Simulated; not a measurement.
# TmO4: one candidate of a structure search, part 3 of 3

The task: take a trial cell of TmO4 to zero force and stress.

DFT PBE, scalar-relativistic, plane waves, PAW; 4f electrons in the core of a trivalent norm-conserving potential.

## Step 4: Full relaxation

The end of the coarse run is made exact in the group found at a tolerance of 0.06 Å and reduced to its primitive cell.

The input, input.yaml:

```yaml
crystal:
  lattice:
    - [-2.242865125, 2.242865125, 3.0277539077]
    - [2.242865125, -2.242865125, 3.0277539077]
    - [2.242865125, 2.242865125, -3.0277539077]
  atoms:
    - { symbol: Tm, position: [0.0, 0.0, 0.0] }
    - { symbol: O, position: [0.5, 0.0, 0.5] }
    - { symbol: O, position: [0.0, 0.5, 0.5] }
    - { symbol: O, position: [0.3948753066, 0.3948753066, 0.0] }
    - { symbol: O, position: [0.6051246934, 0.6051246934, 0.0] }
basis:
  ecutwfc: 690
kpoints:
  mp_grid: { grid: [12, 12, 12] }
hamiltonian:
  xc: pbe
  pseudopotentials:
    kind: paw
    paw: { Tm: "pseudopotentials/pbe/nc/lanthanide_3plus/Tm.nc.paw" }
scf:
  occupations: { method: gaussian, width: 0.1 }
output:
  forces: true
  stress: true
  eigenvalues: true
relax:
  adjacent_minimum: "off"
  f_tol: 0.01
  max_steps: 80
  cell: { stress_tol: 0.05 }
```

Command:

```bash
$ dft run input.yaml --threads 1 --pin off --max-ram 2560MiB --backend cpu --events-out ev --progress --plain --runs-dir out
```

The program printed:

```text
Warning: RAYON_NUM_THREADS=1 ignored (pool sized by the plan → 1); use --threads N
Tm: read from a norm-conserving record beside PAW files; such a site has no one-centre terms, and under a hybrid no exact exchange with its core (scaled_semilocal), whatever hamiltonian.pseudopotentials.frozen_core_exchange says
Engine: dft, x86_64-unknown-linux-gnu
Pseudopotentials: kind: paw
Pseudopotential: Tm, nc, valence charge 11, recommended cutoff 680.284656 eV (normal), <dir>
Pseudopotential: O, paw, valence charge 6, recommended cutoff 420 eV (normal), O.paw
Functional definition: PBE
  parameter kappa = 0.804
  parameter beta = 0.06672455060314922
  exchange = pbe_x(kappa = kappa, mu = beta*pi^2/3)
  correlation = pbe_c(beta = beta)
Crystal: 5 atoms, lattice volume = 60.924 Å³
Basis set: ecut = 690 eV, 2557 PW (Γ), exchange–correlation on 80×80×80 points (8 copies of the dense FFT grid, shifted against one another)
Bands: 23, of which v1, the nominal top of the filled ones, is band 18 counted from 1 (17 counted from 0)
Symmetry: 16 space group operations
Space group: I4/mmm (ITA 139), of the structure as read, at distance tolerance 3.9e-5 Å
k-points: 163 of 1728
Non-local potential: Tm, projectors of the file, l = 0: 2, l = 1: 2, l = 2: 2, l = 3: 1
Non-local potential: O, projectors of the file, l = 0: 2, l = 1: 2, l = 2: 1
PAW form: soft (Blöchl's): semilocal exchange-correlation on the pseudo side does not see the compensation charge
PAW one-centre angular grid: O, 110 points (default); XC on 64 Gauss nodes
Initial density: superposition of atomic densities (chi_scale 0.1, normalization cell, long waves kept (reshape's long-wave potential 0.00 eV rms))
Initial wavefunctions: pseudopotential atomic-orbital guess
Functional: x = pbe(κ = 0.804, μ = 0.2195149727645171), c = pbe(β = 0.06672455060314922)
SCF iter   1: F=—  HF=-3517.763442 eV  |F-HF|=—  |Δ(HF+E_count)|=         —  Δρ=1.78e-1  dr2=2.91e1  ethr=3.10e-3  ⟨swp⟩=5.0  Hψ=14793  notcnv=0
preconditioner: auto → Kerker (q_TF=auto, 2.488 Å⁻¹)  [metal: Δε(μ)=0.002 eV  Ē_g=11.300 eV  σ=0.100 eV  W_gap=0.01  n_scr=14 (ndim 8)  ℏωp=24.7 eV  f_vac=0.000  D(μ)=1.95/eV (n_scr^D=14)]
SCF iter   2: F=—  HF=-3512.802798 eV  |F-HF|=—  |Δ(HF+E_count)|=    4.96e0  Δρ=6.42e-2  dr2=3.44e0  ethr=3.10e-3  ⟨swp⟩=2.9  Hψ=8463  notcnv=0  defer=87
SCF iter   3: F=—  HF=-3512.006930 eV  |F-HF|=—  |Δ(HF+E_count)|=   7.96e-1  Δρ=5.29e-2  dr2=9.87e-1  ethr=3.10e-3  ⟨swp⟩=2.8  Hψ=7644  notcnv=0  defer=63
SCF iter   4: F=—  HF=-3511.957996 eV  |F-HF|=—  |Δ(HF+E_count)|=   4.89e-2  Δρ=5.41e-2  dr2=2.06e0  ethr=2.82e-3  ⟨swp⟩=2.4  Hψ=7374  notcnv=0  defer=3
SCF iter   5: F=—  HF=-3511.829815 eV  |F-HF|=—  |Δ(HF+E_count)|=   1.28e-1  Δρ=2.69e-2  dr2=5.44e-1  ethr=2.82e-3  ⟨swp⟩=1.7  Hψ=3951  notcnv=0  defer=4
SCF iter   6: F=—  HF=-3511.783534 eV  |F-HF|=—  |Δ(HF+E_count)|=   4.63e-2  Δρ=1.13e-2  dr2=9.34e-2  ethr=1.55e-3  ⟨swp⟩=1.7  Hψ=5133  notcnv=0  defer=23
SCF iter   7: F=—  HF=-3511.775347 eV  |F-HF|=—  |Δ(HF+E_count)|=   8.19e-3  Δρ=5.39e-4  dr2=2.82e-4  ethr=2.67e-4  ⟨swp⟩=1.7  Hψ=3822  notcnv=0  defer=57
SCF iter   8: F=—  HF=-3511.775435 eV  |F-HF|=—  |Δ(HF+E_count)|=   8.74e-5  Δρ=5.94e-4  dr2=2.38e-4  ethr=8.06e-7  ⟨swp⟩=2.0  Hψ=6294  notcnv=0  defer=57
SCF iter   9: F=—  HF=-3511.775421 eV  |F-HF|=—  |Δ(HF+E_count)|=   1.38e-5  Δρ=1.21e-4  dr2=1.06e-5  ethr=6.80e-7  ⟨swp⟩=1.0  Hψ=3691  notcnv=0  defer=57
SCF iter  10: F=—  HF=-3511.775423 eV  |F-HF|=—  |Δ(HF+E_count)|=   2.01e-6  Δρ=4.88e-5  dr2=1.58e-6  ethr=3.03e-8  ⟨swp⟩=1.0  Hψ=3719  notcnv=0  defer=57
SCF iter  11: F=-3511.775423 eV  HF=-3511.775423 eV  |F-HF|=1.95e-8  |Δ(HF+E_count)|=   5.12e-8  Δρ=7.32e-6  dr2=3.01e-8  ethr=2.86e-10  ⟨swp⟩=5.8  Hψ=15251  notcnv=0
SCF 1 converged in 11 iterations: F = -3511.775423 eV  dr2 = 3.01e-8
relax step   1: F+E_penalty+E_count = -3511.77542301 eV  Δ(F+E_penalty+E_count) = +0.000e0 eV  max|allowed force component| = 2.027e-2 eV/Å  Δτ_max = 0.0000 Å  P = +0.039 GPa  Ω = 60.924 Å³  (11 SCF iters, dr2 threshold 1.00e-7 eV, accepted)
Crystal: 5 atoms, lattice volume = 60.948 Å³
Initial density: handed on by an earlier stage of this run
Initial wavefunctions: those handed on with the density
iter 1 solved again at ethr=2.46e-7 eV; its pass at ethr=3.10e-3 eV (dr2=8.61e-5 eV) is discarded
SCF iter   1: F=—  HF=-3511.775442 eV  |F-HF|=—  |Δ(HF+E_count)|=         —  Δρ=3.26e-4  dr2=8.51e-5  ethr=2.46e-7  ⟨swp⟩=2.4  Hψ=20776  notcnv=0
preconditioner: auto → Kerker (q_TF=auto, 2.487 Å⁻¹)  [metal: Δε(μ)=0.005 eV  Ē_g=15.003 eV  σ=0.100 eV  W_gap=0.03  n_scr=14 (ndim 8)  ℏωp=27.3 eV  f_vac=0.000  D(μ)=6.49/eV (n_scr^D=72)]
SCF iter   2: F=—  HF=-3511.775439 eV  |F-HF|=—  |Δ(HF+E_count)|=   3.47e-6  Δρ=1.58e-4  dr2=2.13e-5  ethr=2.43e-7  ⟨swp⟩=1.0  Hψ=3749  notcnv=0
SCF iter   3: F=—  HF=-3511.775435 eV  |F-HF|=—  |Δ(HF+E_count)|=   3.54e-6  Δρ=4.94e-5  dr2=2.18e-6  ethr=6.10e-8  ⟨swp⟩=1.0  Hψ=3749  notcnv=0
iter 4 did not close the SCF: its close was put off for the readings that it lacked (scf_convergence_deferred on its scf_iter line)
SCF iter   4: F=-3511.775435 eV  HF=-3511.775435 eV  |F-HF|=1.31e-8  |Δ(HF+E_count)|=   3.56e-7  Δρ=8.70e-6  dr2=3.78e-8  ethr=6.23e-9  ⟨swp⟩=1.0  Hψ=3749  notcnv=0
iter 5 did not close the SCF: its close was put off for the readings that it lacked (scf_convergence_deferred on its scf_iter line)
SCF iter   5: F=-3511.775435 eV  HF=-3511.775435 eV  |F-HF|=1.81e-10  |Δ(HF+E_count)|=   8.70e-9  Δρ=2.16e-6  dr2=2.89e-9  ethr=1.08e-10  ⟨swp⟩=3.0  Hψ=7089  notcnv=0
SCF iter   6: F=-3511.775435 eV  HF=-3511.775435 eV  |F-HF|=6.18e-11  |Δ(HF+E_count)|=  6.91e-10  Δρ=6.62e-7  dr2=3.40e-10  ethr=8.25e-12  ⟨swp⟩=1.9  Hψ=11699  notcnv=0
SCF 2 converged in 6 iterations: F = -3511.775435 eV  dr2 = 3.40e-10
relax step   2: F+E_penalty+E_count = -3511.77543484 eV  Δ(F+E_penalty+E_count) = -1.183e-5 eV  max|allowed force component| = 1.840e-2 eV/Å  Δτ_max = 0.0001 Å  P = -0.030 GPa  Ω = 60.948 Å³  energy of the carried Pulay correction = -2.604e-5 eV  (6 SCF iters, dr2 threshold 5.45e-8 eV, accepted)
Crystal: 5 atoms, lattice volume = 60.932 Å³
iter 1 solved again at ethr=1.34e-8 eV; its pass at ethr=3.10e-3 eV (dr2=4.68e-6 eV) is discarded
SCF iter   1: F=—  HF=-3511.775463 eV  |F-HF|=—  |Δ(HF+E_count)|=         —  Δρ=1.31e-4  dr2=4.65e-6  ethr=1.34e-8  ⟨swp⟩=2.0  Hψ=21095  notcnv=0
preconditioner: auto → Kerker (q_TF=auto, 2.487 Å⁻¹)  [metal: Δε(μ)=0.001 eV  Ē_g=15.004 eV  σ=0.100 eV  W_gap=0.01  n_scr=14 (ndim 8)  ℏωp=27.3 eV  f_vac=0.000  D(μ)=6.50/eV (n_scr^D=72)]
SCF iter   2: F=—  HF=-3511.775463 eV  |F-HF|=—  |Δ(HF+E_count)|=   4.70e-7  Δρ=5.86e-5  dr2=1.40e-6  ethr=1.33e-8  ⟨swp⟩=1.9  Hψ=3897  notcnv=0
SCF iter   3: F=—  HF=-3511.775463 eV  |F-HF|=—  |Δ(HF+E_count)|=   4.89e-7  Δρ=1.15e-5  dr2=1.13e-7  ethr=4.00e-9  ⟨swp⟩=2.3  Hψ=4682  notcnv=0
iter 4 did not close the SCF: its close was put off for the readings that it lacked (scf_convergence_deferred on its scf_iter line)
SCF iter   4: F=-3511.775463 eV  HF=-3511.775463 eV  |F-HF|=1.56e-9  |Δ(HF+E_count)|=   3.22e-8  Δρ=3.48e-6  dr2=8.15e-9  ethr=3.23e-10  ⟨swp⟩=2.7  Hψ=6003  notcnv=0
iter 5 did not close the SCF: its close was put off for the readings that it lacked (scf_convergence_deferred on its scf_iter line)
SCF iter   5: F=-3511.775463 eV  HF=-3511.775463 eV  |F-HF|=2.07e-10  |Δ(HF+E_count)|=  5.12e-10  Δρ=1.22e-6  dr2=6.44e-10  ethr=2.33e-11  ⟨swp⟩=2.7  Hψ=6668  notcnv=0
SCF iter   6: F=-3511.775463 eV  HF=-3511.775463 eV  |F-HF|=2.09e-11  |Δ(HF+E_count)|=  1.04e-10  Δρ=2.93e-7  dr2=4.81e-11  ethr=1.84e-12  ⟨swp⟩=1.1  Hψ=10610  notcnv=0
SCF 3 converged in 6 iterations: F = -3511.775463 eV  dr2 = 4.81e-11
relax step   3: F+E_penalty+E_count = -3511.77546293 eV  Δ(F+E_penalty+E_count) = -2.809e-5 eV  max|allowed force component| = 4.685e-3 eV/Å  Δτ_max = 0.0001 Å  P = -0.006 GPa  Ω = 60.932 Å³  energy of the carried Pulay correction = -9.193e-6 eV  (6 SCF iters, dr2 threshold 3.23e-8 eV, accepted)
Initial wavefunctions: pseudopotential atomic-orbital guess (no wavefunctions were taken with the density)
iter 1 solved again at ethr=1.56e-7 eV; its pass at ethr=3.10e-3 eV (dr2=5.45e-5 eV) is discarded
SCF iter   1: F=—  HF=-3511.775446 eV  |F-HF|=—  |Δ(HF+E_count)|=         —  Δρ=3.47e-5  dr2=1.02e-8  ethr=1.56e-7  ⟨swp⟩=2.9  Hψ=24489  notcnv=0
eigensolver tolerance schedule: the retry pair's looser diagonalisation over-reported the residual by 5343.62 of it (diagonalisation noise at 0.37 of the residual, at the tolerance the schedule requests for it); recorded, not acted on — ethr = c·dr2/N_el stays at c = 1.0e-1
SCF iter   2: F=—  HF=-3511.775459 eV  |F-HF|=—  |Δ(HF+E_count)|=   1.29e-5  Δρ=1.75e-5  dr2=2.64e-9  ethr=2.92e-11  ⟨swp⟩=3.1  Hψ=8660  notcnv=0
SCF iter   3: F=—  HF=-3511.775462 eV  |F-HF|=—  |Δ(HF+E_count)|=   3.57e-6  Δρ=1.26e-6  dr2=8.48e-11  ethr=7.55e-12  ⟨swp⟩=2.8  Hψ=6740  notcnv=0
iter 4 did not close the SCF: its close was put off for the readings that it lacked (scf_convergence_deferred on its scf_iter line)
SCF iter   4: F=-3511.775462 eV  HF=-3511.775462 eV  |F-HF|=3.18e-12  |Δ(HF+E_count)|=   1.56e-8  Δρ=1.82e-7  dr2=9.47e-12  ethr=1.00e-12  ⟨swp⟩=1.0  Hψ=3749  notcnv=0
iter 5 did not close the SCF: its close was put off for the readings that it lacked (scf_convergence_deferred on its scf_iter line)
SCF iter   5: F=-3511.775462 eV  HF=-3511.775462 eV  |F-HF|=9.09e-13  |Δ(HF+E_count)|=  9.09e-13  Δρ=7.34e-8  dr2=1.65e-12  ethr=1.00e-12  ⟨swp⟩=1.0  Hψ=3749  notcnv=0
iter 6 did not close the SCF: its close was put off for the readings that it lacked (scf_convergence_deferred on its scf_iter line)
SCF iter   6: F=-3511.775462 eV  HF=-3511.775462 eV  |F-HF|=4.55e-13  |Δ(HF+E_count)|=  1.36e-12  Δρ=1.02e-8  dr2=3.72e-14  ethr=1.00e-12  ⟨swp⟩=1.0  Hψ=3749  notcnv=0
iter 7 did not close the SCF: its close was put off for the readings that it lacked (scf_convergence_deferred on its scf_iter line)
SCF iter   7: F=-3511.775462 eV  HF=-3511.775462 eV  |F-HF|=4.55e-13  |Δ(HF+E_count)|=  4.55e-13  Δρ=9.89e-9  dr2=2.67e-14  ethr=1.00e-12  ⟨swp⟩=1.0  Hψ=3749  notcnv=0
SCF iter   8: F=-3511.775462 eV  HF=-3511.775462 eV  |F-HF|=9.09e-13  |Δ(HF+E_count)|=    0.00e0  Δρ=4.55e-9  dr2=6.11e-15  ethr=1.00e-12  ⟨swp⟩=1.2  Hψ=8196  notcnv=0
SCF 4 converged in 8 iterations: F = -3511.775462 eV  dr2 = 6.11e-15
relax step   4: F+E_penalty+E_count = -3511.77546244 eV  Δ(F+E_penalty+E_count) = +4.911e-7 eV  max|allowed force component| = 4.667e-3 eV/Å  Δτ_max = 0.0000 Å  P = -0.005 GPa  Ω = 60.932 Å³  stress off target by 9.21e-3 GPa  SCF on the basis re-selected at this cell (its energy is not comparable with the rows above)  (8 SCF iters)
basis re-selected at this cell: Δ(F+E_penalty+E_count) = +4.911e-7 eV, ΔP = +0.000 GPa vs the last step (what re-selecting the basis moved, of the pressure what is left beyond the Pulay correction that the steps carried, after the strain that the cell walked since its last selection, with what the two solves' SCF thresholds leave and, on support functions, any second-order correction that the steps lacked; it is no measure of the basis error at this ecutwfc). This SCF's stress stands 9.21e-3 GPa from its target on what of the cell is left free (relax.cell.stress_tol is 5.00e-2 GPa) and its largest allowed force component is 4.67e-3 eV/Å (relax.f_tol is 1.00e-2 eV/Å): within both
SCF converged after 8 iterations
Free energy (F): -3511.775462 eV
Harris-Foulkes:  -3511.775462 eV  (|F-HF|=9.09e-13)
Internal energy: -3511.742967 eV  (E = F + TS)
E sigma→0 (E₀):  -3511.759215 eV
Entropy (-TS):   -0.032496 eV (-6.499 meV/atom)
Fermi energy:    6.845712 eV
--- Per-component energies (eV) ---
  E_band       = -211.727627
  E_kinetic    = 999.309552
  E_local      = -1936.512269  (includes V_loc(G=0)·N_el)
  E_nonlocal   = 177.369315
  E_hartree    = 634.025543
  E_xc         = -607.248662
  E_vxc        = -580.650886  (∫ρ·V_xc dr)
  E_paw        = -629.394741  (= ΣΔE_a)
  E_vpaw       = -139.295490  (= ΣTr[D̂ρ^β])
  E_aug_tail   = 0.001067  (compensation charges beyond the density's cutoff)
  E_ewald      = -2149.292771
  E_smearing   = -0.032496  (= −TS)
  E_closure    = 0.000000  (closes the sum)
  Σ components = -3511.775462   (vs F -3511.775462, Δ=0.00e0)
--- Forces (eV/Å), atoms counted from 1 ---
  atom   1  Tm    -0.00000000     0.00000000     0.00000000
  atom   2  O      0.00000000     0.00000000     0.00000000
  atom   3  O      0.00000000     0.00000000    -0.00000000
  atom   4  O      0.00000000    -0.00000000     0.00466678
  atom   5  O      0.00000000    -0.00000000    -0.00466678
  max |Σ_I F_I| component: 1.39e-17 eV/Å
--- Stress (GPa, compression-positive) ---
       -0.003466       0.000000       0.000000
        0.000000      -0.003466       0.000000
        0.000000       0.000000      -0.009206
  P = ⅓ Tr σ = -0.0054 GPa (-0.054 kbar)
--- Band table (eV; the first three rows and the last of 163) ---
  k-point 0: bands = ["-44.1663", "-18.3793", "-17.2590", "-16.8836", "-16.8836", "-9.5022", "-9.2078", "-7.7846", "-1.5756", "-0.1021", "-0.1021", "5.0083", "5.5828", "5.5828", "5.7923", "5.7923", "6.4412", "7.1118", "7.1118", "11.4092", "12.2272", "12.2272", "13.0110"]
  k-point 1: bands = ["-44.1662", "-18.3803", "-17.2606", "-16.8951", "-16.8913", "-9.4721", "-9.1765", "-7.7872", "-1.5696", "-0.0632", "-0.0425", "4.6722", "5.6010", "5.6249", "5.6341", "5.9247", "6.4398", "6.9573", "7.0546", "11.6134", "12.2806", "12.2954", "13.1251"]
  k-point 2: bands = ["-44.1658", "-18.3799", "-17.2650", "-16.9266", "-16.9170", "-9.3852", "-9.0904", "-7.7939", "-1.5534", "0.0549", "0.1266", "4.1988", "5.1071", "5.2264", "5.7075", "6.4104", "6.4723", "6.5545", "6.8951", "12.1606", "12.4457", "12.4891", "13.3952"]
  k-point 162: bands = ["-44.1646", "-18.3481", "-17.3214", "-16.9065", "-16.9065", "-9.4564", "-9.2320", "-7.8988", "-1.3031", "-0.3255", "-0.3255", "4.6848", "5.8083", "5.8083", "6.3995", "6.3995", "6.5686", "7.1370", "7.1370", "12.3423", "12.8562", "12.8562", "14.1892"]
--- Relaxed structure (3 steps of the walk, 3 accepted, 1 SCFs on fresh bases) ---
  F+E_penalty+E_count = -3511.77546244 eV   max|allowed force component| = 4.667e-3 eV/Å   (the final SCF, on the basis selected at the relaxed cell)
  cell:  # Å, volume = 60.9325 Å³
    - [-2.2440399966845765, 2.2440399966845765, 3.0250146243673863]
    - [2.2440399966845765, -2.2440399966845765, 3.0250146243673863]
    - [2.2440399966845765, 2.2440399966845765, -3.0250146243673863]
  atoms:
    - { symbol: Tm, position: [-4.476099303051875e-22, -4.476099303051925e-22, 1.1169702237322271e-35] }
    - { symbol: O, position: [0.5, -4.476099303051972e-22, 0.5] }
    - { symbol: O, position: [-4.476099303051864e-22, 0.5, 0.5] }
    - { symbol: O, position: [0.3948487760539748, 0.3948487760539748, -2.072216324680124e-35] }
    - { symbol: O, position: [0.6051512239460252, 0.6051512239460252, -9.41560269314429e-36] }
```

Run time: 2 min. Hardware: 1 thread of Intel Xeon at 2.70GHz, shared host; peak memory 0.65 GiB.

Relaxation path:

| step | energy from step 1 (eV/cell) | largest force component (eV/Å) | pressure (GPa) | volume (Å³) |
| --- | --- | --- | --- | --- |
| 1 | 0.0000 | 0.0203 | 0.04 | 60.92 |
| 2 | 0.0000 | 0.0184 | -0.03 | 60.95 |
| 3 | 0.0000 | 0.0047 | -0.01 | 60.93 |
| 4 | 0.0000 | 0.0047 | -0.01 | 60.93 |

Step 1 is the start. Step 4 repeats the geometry before it on a plane-wave basis chosen anew for that cell, so its energy need not be comparable with the rows above.

Lengths and angles in the start's conventional setting:

|  | before | after | change |
| --- | --- | --- | --- |
| a (Å) | 4.486 | 4.488 | +0.1 % |
| b (Å) | 4.486 | 4.488 | +0.1 % |
| c (Å) | 6.056 | 6.050 | -0.1 % |
| volume (Å³/atom) | 12.18 | 12.19 | 0.0 % |
| shortest distance (Å) | 1.273 | 1.272 | -0.1 % |
| space group (0.01 Å) | I4/mmm | I4/mmm | same |

The run keeps the 16 symmetry operations of the start, so it could not have lowered the symmetry.

## Step 5: Changing settings: chi_scale 0.1, ecutwfc left out

Changes to input.yaml since step 4:

```diff
@@ -11,4 +11,2 @@
     - { symbol: O, position: [0.6051246934, 0.6051246934, 0.0] }
-basis:
-  ecutwfc: 690
 kpoints:
@@ -22,6 +20,7 @@
   occupations: { method: gaussian, width: 0.1 }
+  initial_density: { chi_scale: 0.1 }
 output:
   forces: true
+  eigenvalues: true
   stress: true
-  eigenvalues: true
 relax:
```

Command:

```bash
$ dft run input.yaml --threads 1 --pin off --max-ram 2560MiB --backend cpu --events-out ev --progress --plain --runs-dir out
```

The program printed, cut to the lines that bear on the results:

```text
Warning: RAYON_NUM_THREADS=1 ignored (pool sized by the plan → 1); use --threads N
Tm: read from a norm-conserving record beside PAW files; such a site has no one-centre terms, and under a hybrid no exact exchange with its core (scaled_semilocal), whatever hamiltonian.pseudopotentials.frozen_core_exchange says
[...]
Pseudopotentials: kind: paw
Pseudopotential: Tm, nc, valence charge 11, recommended cutoff 680.284656 eV (normal), <dir>
[...]
    - [2.2440341744196597, -2.2440341744196597, 3.0250069800725217]
    - [2.2440341744196597, 2.2440341744196597, -3.0250069800725217]
  atoms:
    - { symbol: Tm, position: [-6.71414895457795e-22, -6.714148954577928e-22, -1.1069074289238284e-36] }
    - { symbol: O, position: [0.5, -6.714148954577911e-22, 0.5] }
    - { symbol: O, position: [-6.714148954577922e-22, 0.5, 0.5] }
    - { symbol: O, position: [0.3948472904381996, 0.3948472904381996, -7.288589105965905e-36] }
    - { symbol: O, position: [0.6051527095618002, 0.6051527095618002, -1.6849256001165936e-36] }
```

Run time: 1.7 min. Hardware: 1 thread of Intel Xeon at 2.70GHz, shared host; peak memory 0.65 GiB.

```tsv
run	ending	energy change	pressure (GPa)	gap (eV)	force (eV/Å)	cycles	time
step 4	converged	0	0.0	0.00	0.00	-	2 min
variant	converged	+0.3 meV/atom	0.0	0.00	0.00	-	1.7 min
```


## Step 6: Results

What follows sums up all 3 parts. Changes of volume or cell count from the first structure of part 1.

| quantity | value |
| --- | --- |
| symmetry at the end (tolerance 0.05 Å) | space group I4/mmm (No. 139) |
| conventional cell | a = 4.488 Å, b = 4.488 Å, c = 6.050 Å, α = 90.00°, β = 90.00°, γ = 90.00° |
| volume | 12.19 Å³/atom |
| energy over the elements (uncorrected; H, N, O, F and Cl as molecules) | -0.81 eV/atom |
| gap on the mesh | none (metal) |

**Reading.** The space group I4/mmm (No. 139) is kept, and the volume per atom shrinks by 6.8 % from the first guess. It lies below the elements, which doesn't yet make it stable: competing phases were not computed in this session. No finished test with a distortion of lower symmetry is shown, so the end may be a saddle point. Spin-orbit coupling is left out for Tm. The final runs have no spin polarisation, so a magnetic state may lie lower. The lanthanide's 4f electrons sit in the core of its potential, so it is trivalent by construction and shows no f bands or moments.

